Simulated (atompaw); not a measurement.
# Caesium: generating and testing a PAW (atompaw) potential

Do these settings give a usable potential? It is generated, then checked for scattering, ghosts and hardness.

The numbers are computed with atompaw 4.2.0.5 (LDA (PW92), scalar-relativistic, spin-unpolarised reference atom).

5 further runs of the same task are left out: 5 set aside as unsound or not needed.

### 1 The design

Typed settings, in words:

```
element                 : caesium (Cs, Z = 55)
type                    : PAW
frozen core             : [Kr] 4d10
valence charge          : 9
reference configuration : 5s2 5p6 5d0 6s0 6p0 (charge +1)
partial waves           : 5s (bound); 6s (bound, empty); 5p (bound); 6p (bound, empty); 5d (bound, empty); 5d channel at 2.35 Ry
local potential         : bessel scheme, radius 2.65 bohr
core correction         : smooth core density matched at 2.55 bohr
augmentation charge     : sinc compensation charge, radius 1.54 bohr; PAW radius 3.00 bohr; waves and projectors: bloechl
```

### 2 The generation run

Cs.input

```
Cs 55
LDA-PW scalarrelativistic loggrid 2001 logderivrange -4 5 226
6 6 5 0 0 0
6 0 0
6 1 0
5 2 0
0 0 0
c
c
c
c
v
v
c
c
c
v
v
c
c
v
2
3.00 1.54 2.65 2.55
n
n
y
2.35
n
bloechl sinc
bessel
PWSCFOUT
UPFDX 0.0125d0 UPFXMIN -7.d0 UPFZMESH 55.d0
END
```

Launch:

```console
$ atompaw < Cs.input > Cs.log
```

The output, the file Cs (summary file):

```text
 Completed calculations for Cs (AE)

 Exchange-correlation type: LDA, Perdew-Wang correlation

 Radial integration grid is logarithmic 
 r0 =   1.2177596E-04 h =   6.6976779E-03   n =      2001 rmax =   8.0000000E+01

 Scalar relativistic calculation

 AEatom converged in  25 iterations
   nz     =  55.00
   delta  =       2.759779132089E-15

 All Electron Orbital energies:         
  n  l      occupancy      energy
  1  0      2.0000000E+00 -2.6288205E+03
  2  0      2.0000000E+00 -4.1276306E+02
  3  0      2.0000000E+00 -8.6085146E+01
  4  0      2.0000000E+00 -1.6540051E+01
  5  0      2.0000000E+00 -2.3652736E+00
  6  0      0.0000000E+00 -4.1501547E-01
  2  1      6.0000000E+00 -3.7050482E+02
  3  1      6.0000000E+00 -7.2484938E+01
  4  1      6.0000000E+00 -1.2186213E+01
  5  1      6.0000000E+00 -1.3839012E+00
  6  1      0.0000000E+00 -2.4559975E-01
  3  2      1.0000000E+01 -5.2467185E+01
  4  2      1.0000000E+01 -5.8482327E+00
  5  2      0.0000000E+00 -3.2851947E-01

 Total energy
   Total                    :   -15561.37342374940818

 ---
 Completed calculations for Cs (SC)

 Exchange-correlation type: LDA, Perdew-Wang correlation

 Radial integration grid is logarithmic 
 r0 =   1.2177596E-04 h =   6.6976779E-03   n =      2001 rmax =   8.0000000E+01

 Scalar relativistic calculation

 SCatom converged in   4 iterations
   nz     =  55.00
   delta  =       3.508007419942E-15

 Valence Electron Orbital energies:         
  n  l      occupancy      energy
   5  0      2.0000000E+00 -2.3652736E+00
   6  0      0.0000000E+00 -4.1501547E-01
   5  1      6.0000000E+00 -1.3839012E+00
   6  1      0.0000000E+00 -2.4559975E-01
   5  2      0.0000000E+00 -3.2851947E-01

 Total energy
   Total                    :   -15561.37342375290973
   Valence                  :     -403.09169571667405

 PAW parameters: 
       lmax =            2
         rc =    3.0045429817457108     
        irc =         1511
   rc_shape =    1.5480827529773251     
    rc_vloc =    2.6632896673919841     
    rc_core =    2.5583797133692809     
   Vloc: truncated form - Vps(r)=A.sin(qr)/r for r<rc
   Projector type: Bloechl + Gram-Schmidt ortho.
   Sinc^2 compensation charge shape zeroed at   1.5481E+00

 Number of basis functions     6
 No.   n  nodes  l      Energy         Cp coeff         Occ
  1    5    4    0   -0.2365274E+01  0.1207986E+01  0.2000000E+01
  2    6    5    0   -0.4150155E+00 -0.4901223E+00  0.0000000E+00
  3    5    3    1   -0.1383901E+01  0.2116420E+01  0.6000000E+01
  4    6    4    1   -0.2455998E+00  0.1587679E+01  0.0000000E+00
  5    5    2    2   -0.3285195E+00  0.1556447E+01  0.0000000E+00
  6  999    3    2    0.2350000E+01  0.1246266E+01  0.0000000E+00

 Eigenvalues of overlap operator (in the basis of projectors):
    1        3.14212055E-01
    2        3.72541528E-01
    3        9.19169727E-01
    4        2.09622089E+00
    5        5.69098015E+00
    6        6.37923056E+00

 Orbital leakage outside PAW augmentation regions
   orb  is_core?  %out_of_sphere
   1 0    T           0.00
   2 0    T           0.00
   3 0    T           0.00
   4 0    T           0.00
   5 0    F           3.15
   6 0    F          88.57
   2 1    T           0.00
   3 1    T           0.00
   4 1    T           0.00
   5 1    F          10.91
   6 1    F          94.73
   3 2    T          -0.00
   4 2    T           0.00
   5 2    F          60.83

 Summary of PAW energies
   Total valence energy     :   -403.09169810891899
   Smooth energy            :     79.90159892437291
   One center               :   -482.99329703329187
   Smooth kinetic           :     12.55107334714834
   Vloc energy              :     28.74804503703292
   Smooth exch-corr         :     -8.41231119332724
   One-center xc            :   -363.08578122546982

  Detected negative values for pseudo core + nhat
    which may cause trouble 
  Please try reducing rc_core and or adjusting compensation charge shape
```

Wall time 3.1 s (1 thread, shared host).

All-electron and pseudo partial waves u(r) = r·R(r), from the program's wave files:

```
r (bohr)    5s AE   5s PS    6s AE    6s PS
   0.115  -0.0748  0.1637   0.0266  -0.0648
   0.231   0.3138  0.3240  -0.1121  -0.1280
   0.346  -0.0230  0.4735   0.0106  -0.1864
   0.462  -0.3886  0.6108   0.1405  -0.2392
   0.577  -0.4664  0.7300   0.1629  -0.2838
   0.692  -0.3096  0.8301   0.0993  -0.3192
   0.808  -0.0411  0.9101  -0.0031  -0.3446
   0.923   0.2390  0.9680  -0.1053  -0.3588
   1.038   0.4814  1.0049  -0.1881  -0.3619
   1.154   0.6673  1.0220  -0.2438  -0.3538
   1.269   0.7917  1.0206  -0.2709  -0.3350
   1.385   0.8637  1.0029  -0.2728  -0.3060
   1.500   0.8919  0.9717  -0.2541  -0.2685
   1.615   0.8872  0.9295  -0.2194  -0.2235
   1.731   0.8585  0.8783  -0.1727  -0.1719
   1.846   0.8139  0.8216  -0.1187  -0.1163
   1.962   0.7589  0.7606  -0.0596  -0.0572
   2.077   0.6990  0.6984   0.0010   0.0027
   2.192   0.6372  0.6361   0.0616   0.0626
   2.308   0.5755  0.5745   0.1212   0.1217
   2.423   0.5165  0.5160   0.1776   0.1778
   2.538   0.4608  0.4606   0.2307   0.2307
   2.654   0.4086  0.4085   0.2801   0.2802
   2.769   0.3611  0.3610   0.3249   0.3249
   2.885   0.3175  0.3175   0.3655   0.3655
   3.000   0.2785  0.2785   0.4011   0.4011
```

### 3 Scattering by logarithmic derivatives

Taken from the files of the generation run. The phase is arctan(r·u′/u) with u = r·R, unwrapped, with energies in Ry. A pole is an energy at which the radial function vanishes at the test radius. The pseudo phase is shifted by a multiple of π to meet the all-electron one at the reference energy. Levels narrower than the energy grid can be missing from the poles. The last column is the largest difference on the grid between −1 and +1 Ry.

| channel | radius (bohr) | reference (Ry) | poles AE | poles PS | window around the reference with phases within 0.05 rad (Ry) | largest difference near zero (rad) |
| --- | --- | --- | --- | --- | --- | --- |
| s | 3.00 | -0.42 | -2.17, 3.41 | -2.17, 3.15 | below 4.1 | 0.015 |
| p | 3.00 | -0.25 | -0.95, 4.63 | -0.95, 4.45 | the whole range | 0.001 |
| d | 3.00 | -0.33 | 0.96 | 0.96 | the whole range | 0.000 |

Phases (rad) along the scan:

| E (Ry) | s AE | s PS | p AE | p PS |
| --- | --- | --- | --- | --- |
| -4.00 | 1.353 | 1.352 | 1.370 | 1.370 |
| -3.52 | 1.316 | 1.315 | 1.347 | 1.347 |
| -3.04 | 1.231 | 1.230 | 1.313 | 1.313 |
| -2.56 | 0.336 | 0.335 | 1.252 | 1.252 |
| -2.08 | -1.621 | -1.621 | 1.096 | 1.096 |
| -1.60 | -1.750 | -1.750 | -0.146 | -0.146 |
| -1.12 | -1.831 | -1.831 | -1.486 | -1.486 |
| -0.64 | -1.933 | -1.933 | -1.666 | -1.666 |
| -0.16 | -2.126 | -2.126 | -1.763 | -1.763 |
| 0.32 | -2.665 | -2.669 | -1.868 | -1.868 |
| 0.80 | -3.801 | -3.816 | -2.046 | -2.047 |
| 1.28 | -4.323 | -4.334 | -2.533 | -2.540 |
| 1.76 | -4.507 | -4.518 | -3.723 | -3.743 |
| 2.24 | -4.599 | -4.611 | -4.301 | -4.312 |
| 2.72 | -4.656 | -4.671 | -4.492 | -4.501 |
| 3.20 | -4.697 | -4.717 | -4.585 | -4.593 |
| 3.68 | -4.731 | -4.761 | -4.641 | -4.649 |
| 4.16 | -4.761 | -4.812 | -4.681 | -4.691 |
| 4.64 | -4.793 | -4.894 | -4.713 | -4.726 |

### 4 Plane-wave convergence, by spherical Bessel functions

A separate test, outside the generator: the pseudo-atom's Hamiltonian at the reference potential is diagonalised in spherical Bessel functions j_l(qr) that vanish at 20 bohr, with q² up to the cutoff.

All-electron valence levels (Ry): 5s -2.3653, 6s -0.4150, 5p -1.3839, 6p -0.2456, 5d -0.3285. The lowest levels of each channel (Ry) by cutoff; the last column sums, over occupied levels, occupation times the distance from the level at 400 Ry. A positive value at high cutoff is not a bound level.

```csv
cutoff (Ry),s #1,s #2,p #1,p #2,d #1,f #1,Σ f·Δε (mRy)
8,-2.3637,-0.4150,-1.3744,-0.2437,-0.3271,-0.0486,60.4
10,-2.3649,-0.4150,-1.3812,-0.2451,-0.3282,-0.0486,16.9
12,-2.3652,-0.4150,-1.3832,-0.2455,-0.3285,-0.0486,4.3
15,-2.3653,-0.4150,-1.3838,-0.2456,-0.3285,-0.0486,0.6
18,-2.3653,-0.4150,-1.3839,-0.2456,-0.3285,-0.0486,0.1
21,-2.3653,-0.4150,-1.3839,-0.2456,-0.3285,-0.0486,0.0
400,-2.3653,-0.4150,-1.3839,-0.2456,-0.3285,-0.0486,0.0
```

The sum stays within 10 mRy from 12 Ry and within 1 mRy from 15 Ry. The sum leaves out empty levels, which can need more. Ghost test: no level below the all-electron spectrum of its channel (s, p, d, f tested).

### 5 What came out

| quantity | value |
| --- | --- |
| cutoffs for 10 and 1 mRy, occupied levels | 12 Ry and 15 Ry |
| bound ghosts | none found |
| largest phase difference near zero energy, channels read | 0.015 rad |
| lowest eigenvalue of the overlap (Bessel basis) | 0.373 (s) |
| share of valence orbitals outside the PAW sphere | 5s 3 %, 6s 89 %, 5p 11 %, 6p 95 %, 5d 61 % |
| UPF file | not written |

In words: The potential is soft on the atom at that tolerance: the looser tolerance needs 12 Ry. It is free of bound ghosts as far as tested. Near zero energy the phases of the channels with partial waves agree within 0.015 rad. The pseudo core plus compensation charge is negative at some radii, so no UPF file was written.
